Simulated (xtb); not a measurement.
# C2H6Cl2Ti (SMILES [CH3][Ti]([CH3])([Cl])[Cl]) at GFN1-xTB

What is the vertical singlet–triplet gap of C2H6Cl2Ti at GFN1-xTB? 

The results are computed with xtb 6.7.1.

4 further runs of the same task are left out: 4 set aside as unsound or not needed.

## (1) Starting point

The species is C2H6Cl2Ti (11 atoms), meant as a singlet with charge 0. As SMILES, `[CH3][Ti]([CH3])([Cl])[Cl]`. The shape comes from GFN2-xTB, which is rough for such elements, and wasn't checked as a minimum.

Bond lengths: Ti1–C2 2.054 Å, Ti1–C6 2.055 Å, Ti1–Cl10 2.148 Å, Ti1–Cl11 2.147 Å, C2–H3 1.102 Å, C2–H4 1.101 Å, C2–H5 1.101 Å, C6–H7 1.102 Å, C6–H8 1.100 Å, C6–H9 1.101 Å. Some angles: C2–Ti1–C6 104.9°, C2–Ti1–Cl10 109.0°, C2–Ti1–Cl11 109.0°, C6–Ti1–Cl10 109.0°, C6–Ti1–Cl11 109.1°, Cl10–Ti1–Cl11 115.3°, Ti1–C2–H3 108.6°, Ti1–C2–H4 112.4°, Ti1–C2–H5 112.1°, Ti1–C6–H7 108.7°.

## (2) Energy and gradient at GFN1-xTB

xtb.inp reads:

```
$chrg 0
$spin 0
$end
```

coord reads:

```
$coord angs
    -0.6738800    -0.0012200    -0.4755100  Ti
    -0.5909000    -0.0133200     1.5769100  C
    -1.6174300     0.0569000     1.9713900  H
    -0.0182000     0.8365300     1.9786600  H
    -0.1441500    -0.9403100     1.9673000  H
     1.2883600     0.0138400    -1.0845500  C
     1.3179600    -0.0812900    -2.1822800  H
     1.8664200    -0.8211800    -0.6606600  H
     1.7969700     0.9520800    -0.8153700  H
    -1.6208800     1.8137000    -1.1276300  Cl
    -1.6042700    -1.8157400    -1.1482600  Cl
$end
```

Started as:

```console
$ xtb coord --gfn 1 -I xtb.inp --grad | tee run.log
```

Output (excerpt; [...] marks lines left out):

```text
* xtb version 6.7.1
[...]
          :  # basis functions                  50          :
[...]
          :  # electrons                        32          :
[...]
          :  Hamiltonian                  GFN1-xTB          :
[...]
          :  net charge                          0          :
          :  unpaired electrons                  0          :
[...]
   *** convergence criteria satisfied after 15 iterations ***
[...]
         ::                     SUMMARY                     ::
         :::::::::::::::::::::::::::::::::::::::::::::::::::::
         :: total energy             -17.310509023049 Eh    ::
         :: gradient norm              0.011145039252 Eh/a0 ::
         :: HOMO-LUMO gap              1.759386900753 eV    ::
         ::.................................................::
         :: SCC energy               -17.432663527129 Eh    ::
         :: -> electrostatic           0.041005549487 Eh    ::
         :: repulsion energy           0.127022162095 Eh    ::
         :: dispersion energy         -0.004867658015 Eh    ::
         :: halogen bond corr.         0.000000000000 Eh    ::
         :: add. restraining           0.000000000000 Eh    ::
         :: total charge               0.000000000000 e     ::
         :::::::::::::::::::::::::::::::::::::::::::::::::::::
[...]
        16        2.0000           -0.4379476             -11.9172 (HOMO)
        17                         -0.3732913             -10.1578 (LUMO)
[...]
     #   Z sym  total        # sym  WBO       # sym  WBO       # sym  WBO
 ---------------------------------------------------------------------------
     1  22 Ti   4.792 --    11 Cl   1.185    10 Cl   1.184     2 C    1.044
                             6 C    1.044
     2   6 C    3.933 --     1 Ti   1.044     5 H    0.935     4 H    0.934
                             3 H    0.928
     3   1 H    0.990 --     2 C    0.928
     4   1 H    0.990 --     2 C    0.934
     5   1 H    0.990 --     2 C    0.935
     6   6 C    3.933 --     1 Ti   1.044     8 H    0.935     9 H    0.935
                             7 H    0.928
     7   1 H    0.990 --     6 C    0.928
     8   1 H    0.990 --     6 C    0.935
     9   1 H    0.990 --     6 C    0.935
    10  17 Cl   1.301 --     1 Ti   1.184
[...]
          | TOTAL ENERGY              -17.310509023049 Eh   |
          | GRADIENT NORM               0.011145039252 Eh/α |
          | HOMO-LUMO GAP               1.759386900753 eV   |
           -------------------------------------------------
[...]
```

Standard error:

```text
normal termination of xtb
```

Wall time 0.043 s (1 thread of AMD EPYC 9R45 (Zen 5), shared host).

## (3) The triplet, same level

input.xyz reads:

```xyz
11
TiMe2Cl2
Ti    -0.67388000    -0.00122000    -0.47551000
C     -0.59090000    -0.01332000     1.57691000
H     -1.61743000     0.05690000     1.97139000
H     -0.01820000     0.83653000     1.97866000
H     -0.14415000    -0.94031000     1.96730000
C      1.28836000     0.01384000    -1.08455000
H      1.31796000    -0.08129000    -2.18228000
H      1.86642000    -0.82118000    -0.66066000
H      1.79697000     0.95208000    -0.81537000
Cl    -1.62088000     1.81370000    -1.12763000
Cl    -1.60427000    -1.81574000    -1.14826000
```

Started as:

```console
$ xtb input.xyz --grad --gfn 1 --uhf 2 > xtb.out 2> xtb.err
```

Output (excerpt; [...] marks lines left out):

```text
* xtb version 6.7.1
[...]
          :  # basis functions                  50          :
[...]
          :  # electrons                        32          :
[...]
          :  Hamiltonian                  GFN1-xTB          :
[...]
          :  net charge                          0          :
          :  unpaired electrons                  2          :
[...]
   *** convergence criteria satisfied after 15 iterations ***
[...]
         ::                     SUMMARY                     ::
         :::::::::::::::::::::::::::::::::::::::::::::::::::::
         :: total energy             -17.234036149446 Eh    ::
         :: gradient norm              0.046724457550 Eh/a0 ::
         :: HOMO-LUMO gap              0.088394239141 eV    ::
         ::.................................................::
         :: SCC energy               -17.356190653526 Eh    ::
         :: -> electrostatic           0.043819430377 Eh    ::
         :: repulsion energy           0.127022162095 Eh    ::
         :: dispersion energy         -0.004867658015 Eh    ::
         :: halogen bond corr.         0.000000000000 Eh    ::
         :: add. restraining           0.000000000000 Eh    ::
         :: total charge               0.000000000263 e     ::
         :::::::::::::::::::::::::::::::::::::::::::::::::::::
[...]
        17        0.8468           -0.3581950              -9.7470 (HOMO)
        18        0.1532           -0.3549466              -9.6586 (LUMO)
[...]
          | TOTAL ENERGY              -17.234036149446 Eh   |
          | GRADIENT NORM               0.046724457550 Eh/α |
          | HOMO-LUMO GAP               0.088394239141 eV   |
           -------------------------------------------------
[...]
```

Standard error:

```text
normal termination of xtb
```

It took 0.042 s on 1 thread of AMD EPYC 9R45 (Zen 5), shared host.

## (4) Outcome

At GFN1-xTB:

| quantity | value |
| --- | --- |
| singlet: total energy | -17.31051 Eh |
| singlet: dipole moment | 2.87 D |
| singlet: HOMO energy | -11.92 eV |
| singlet: LUMO energy | -10.16 eV |
| singlet: HOMO–LUMO gap | 1.76 eV |
| singlet: dispersion energy | -12.78 kJ/mol |
| singlet: largest force on an atom | 0.224 eV/Å |
| triplet: total energy | -17.23404 Eh |
| triplet: dipole moment | 5.22 D |
| triplet: HOMO energy (partly filled) | -9.75 eV |
| triplet: LUMO energy | -9.66 eV |
| triplet: dispersion energy | -12.78 kJ/mol |
| triplet: largest force on an atom | 1.422 eV/Å |
| vertical energy of the triplet above the singlet | 2.081 eV |

In words: The method runs without spin polarisation, so open shells lack the exchange term that lowers high spin: such gaps come out too high and can have the wrong sign. At this shape the triplet lies 2.08 eV (201 kJ/mol) above the singlet. Mulliken charges (triplet) run from -0.26 on Cl10 to +0.34 on Ti1.
